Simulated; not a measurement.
# C3GaN3: geometry optimisation

The task: find the minimum of C3GaN3 nearest to the start.

Method: RKS PBE-D4/def2-SVP; program: unnamed code.

## 1. The system as given

SMILES `N#[C][Ga]([C]#N)[C]#N`, 7 atoms, charge 0, spin multiplicity 1.

Atoms are counted from 1 here; the program's logs count them from 0.

Bond lengths: N1–C2 1.174 Å, C2–Ga3 1.918 Å, Ga3–C4 1.918 Å, Ga3–C6 1.918 Å, C4–N5 1.174 Å, C6–N7 1.174 Å. Angles: N1–C2–Ga3 179.8°, C2–Ga3–C4 120.0°, C2–Ga3–C6 120.0°, C4–Ga3–C6 120.0°, Ga3–C4–N5 179.4°, Ga3–C6–N7 179.8°.

Geometry (Å):

```xyz
7
C3GaN3
N     0.9604   -2.5360    1.4883
C     0.5942   -1.5744    0.9222
Ga    0.0020   -0.0009   -0.0020
C    -1.2776   -0.1474   -1.4239
N    -2.0699   -0.2356   -2.2863
C     0.6878    1.7198    0.4974
N     1.1032    2.7745    0.8043
```

## 2. Relaxation

Input file input.yaml:

```yaml
crystal:
  periodic: [false, false, false]
  atoms:
    - { symbol: "N", position_ang: [0.960424, -2.535958, 1.488333] }
    - { symbol: C, position_ang: [0.594189, -1.574362, 0.922226] }
    - { symbol: Ga, position_ang: [0.001984, -0.000945, -0.002041] }
    - { symbol: C, position_ang: [-1.27763, -0.147426, -1.423907] }
    - { symbol: "N", position_ang: [-2.069938, -0.235605, -2.286316] }
    - { symbol: C, position_ang: [0.687754, 1.719785, 0.497366] }
    - { symbol: "N", position_ang: [1.103217, 2.774502, 0.804349] }
basis:
  gaussian: { orbitals: def2-SVP }
hamiltonian:
  xc: pbe
  dispersion: d4
output:
  forces: true
relax:
  f_tol: 0.003
  max_steps: 120
```

On the command line:

```
$ dft run input.yaml --threads 1 --pin off --max-ram 2560MiB --backend cpu --events-out ev --progress --plain --runs-dir out
```

The program printed:

```text
Warning: RAYON_NUM_THREADS=1 ignored (pool sized by the plan → 1); use --threads N
The last accepted step is kept in <dir> (removed where the run ends without a failure and the disk answers)
Engine: dft, x86_64-unknown-linux-gnu
Functional definition: PBE
  parameter kappa = 0.804
  parameter beta = 0.06672455060314922
  exchange = pbe_x(kappa = kappa, mu = beta*pi^2/3)
  correlation = pbe_c(beta = beta)
1345 factors; their error is unknown
mean field evaluation 1: about -59914.5243 eV, gradient 7.8e1 eV
mean field evaluation 2: about -59773.3767 eV, gradient 2.4e2 eV
mean field evaluation 4: about -59926.7470 eV, gradient 2.6e1 eV
mean field evaluation 8: about -59928.0043 eV, gradient 3.6e-1 eV
mean field evaluation 16: about -59927.9300 eV, gradient 2.2e-3 eV
mean field -59927.93002967 eV, -2202.3108079805 hartree, gradient 5.2e-5 eV, S^2 0.000000; 0 other end points of the search recorded, 0 dependent functions left out
the calculation of the forces begins
reference -59927.93006303 eV, -2202.3108092065 hartree; 35, 35 occupied and 81, 81 virtual orbitals, 1345 factors
relax step   1: F+E_penalty+E_count = -59928.11872385 eV  Δ(F+E_penalty+E_count) = +0.000e0 eV  max|allowed force component| = 1.095e-2 eV/Å  Δτ_max = 0.0000 Å  (32 SCF iters, accepted)
these checks for a lower state are left out or cut short: starts, cluster_reference, orbital_swaps, neighbouring_geometries, increment
1345 factors; their error is unknown
mean field -59927.93004559 eV, -2202.3108085653 hartree, gradient 1.7e-5 eV, S^2 0.000000; 0 other end points of the search recorded, 0 dependent functions left out
the calculation of the forces begins
reference -59927.93007895 eV, -2202.3108097914 hartree; 35, 35 occupied and 81, 81 virtual orbitals, 1345 factors
relax step   2: F+E_penalty+E_count = -59928.11873887 eV  Δ(F+E_penalty+E_count) = -1.502e-5 eV  max|allowed force component| = 8.208e-3 eV/Å  Δτ_max = 0.0007 Å  (23 SCF iters, accepted)
these checks for a lower state are left out or cut short: starts, cluster_reference, orbital_swaps, neighbouring_geometries, increment
1345 factors; their error is unknown
mean field evaluation 32: about -59927.9301 eV, gradient 2.5e-5 eV
mean field -59927.93007638 eV, -2202.3108096969 hartree, gradient 9.3e-6 eV, S^2 0.000000; 0 other end points of the search recorded, 0 dependent functions left out
the calculation of the forces begins
reference -59927.93010974 eV, -2202.3108109228 hartree; 35, 35 occupied and 81, 81 virtual orbitals, 1345 factors
relax step   3: F+E_penalty+E_count = -59928.11876697 eV  Δ(F+E_penalty+E_count) = -2.810e-5 eV  max|allowed force component| = 3.222e-2 eV/Å  Δτ_max = 0.0053 Å  (30 SCF iters, accepted)
these checks for a lower state are left out or cut short: starts, cluster_reference, orbital_swaps, neighbouring_geometries, increment
1345 factors; their error is unknown
mean field -59927.93009328 eV, -2202.3108103182 hartree, gradient 8.8e-5 eV, S^2 0.000000; 0 other end points of the search recorded, 0 dependent functions left out
the calculation of the forces begins
reference -59927.93012664 eV, -2202.3108115442 hartree; 35, 35 occupied and 81, 81 virtual orbitals, 1345 factors
relax step   4: F+E_penalty+E_count = -59928.11878473 eV  Δ(F+E_penalty+E_count) = -1.776e-5 eV  max|allowed force component| = 4.087e-4 eV/Å  Δτ_max = 0.0006 Å  (20 SCF iters, accepted)
1345 factors; their error is unknown
mean field -59927.93009328 eV, -2202.3108103182 hartree, gradient 8.8e-5 eV, S^2 0.000000; 1 other end points of the search recorded, 0 dependent functions left out
the calculation of the forces begins
reference -59927.93012664 eV, -2202.3108115442 hartree; 35, 35 occupied and 81, 81 virtual orbitals, 1345 factors
Total energy: -59928.11881809 eV, -2202.3177458269 hartree
Atom 0 at     0.959822    -2.536896     1.486181 Å, force    -0.000161     0.000409    -0.000242 eV/Å
Atom 1 at     0.595386    -1.573587     0.921858 Å, force     0.000206    -0.000335     0.000245 eV/Å
Atom 2 at     0.000018     0.000064    -0.000030 Å, force    -0.000077     0.000059     0.000002 eV/Å
Atom 3 at    -1.281527    -0.147376    -1.420104 Å, force     0.000147     0.000022     0.000157 eV/Å
Atom 4 at    -2.066027    -0.237709    -2.289374 Å, force    -0.000080     0.000025    -0.000119 eV/Å
Atom 5 at     0.686144     1.721023     0.498215 Å, force     0.000124     0.000160     0.000090 eV/Å
Atom 6 at     1.106184     2.774471     0.803265 Å, force    -0.000158    -0.000339    -0.000133 eV/Å
Dipole moment:     0.000024     0.000090    -0.000040 e Å
```

It took 16 s on 1 thread of Intel Xeon at 2.70GHz, shared host; peak memory 0.16 GiB.

The steps of the relaxation:

| step | energy from step 1 (eV) | largest force component (eV/Å) |
| --- | --- | --- |
| 1 | 0.0000 | 0.0110 |
| 2 | 0.0000 | 0.0082 |
| 3 | 0.0000 | 0.0322 |
| 4 | -0.0001 | 0.0004 |

Bonds that changed most:

| bond | before (Å) | after (Å) | change (Å) |
| --- | --- | --- | --- |
| Ga3–C4 | 1.918 | 1.919 | +0.000 |
| Ga3–C6 | 1.918 | 1.919 | +0.000 |
| C2–Ga3 | 1.918 | 1.919 | +0.000 |
| C4–N5 | 1.174 | 1.174 | -0.000 |
| C6–N7 | 1.174 | 1.174 | -0.000 |
| N1–C2 | 1.174 | 1.174 | -0.000 |

## 3. Results

| quantity | value |
| --- | --- |
| energy gained | 0.0001 eV |
| root mean square move | 0.004 Å |
| dipole moment | 0.00 D |

In words: Bond lengths: N1–C2 1.174 Å, C2–Ga3 1.919 Å, Ga3–C4 1.919 Å, Ga3–C6 1.919 Å, C4–N5 1.174 Å, C6–N7 1.174 Å. Angles: N1–C2–Ga3 180.0°, C2–Ga3–C4 120.0°, C2–Ga3–C6 120.0°, C4–Ga3–C6 120.0°, Ga3–C4–N5 180.0°, Ga3–C6–N7 180.0°. No frequencies were computed here.
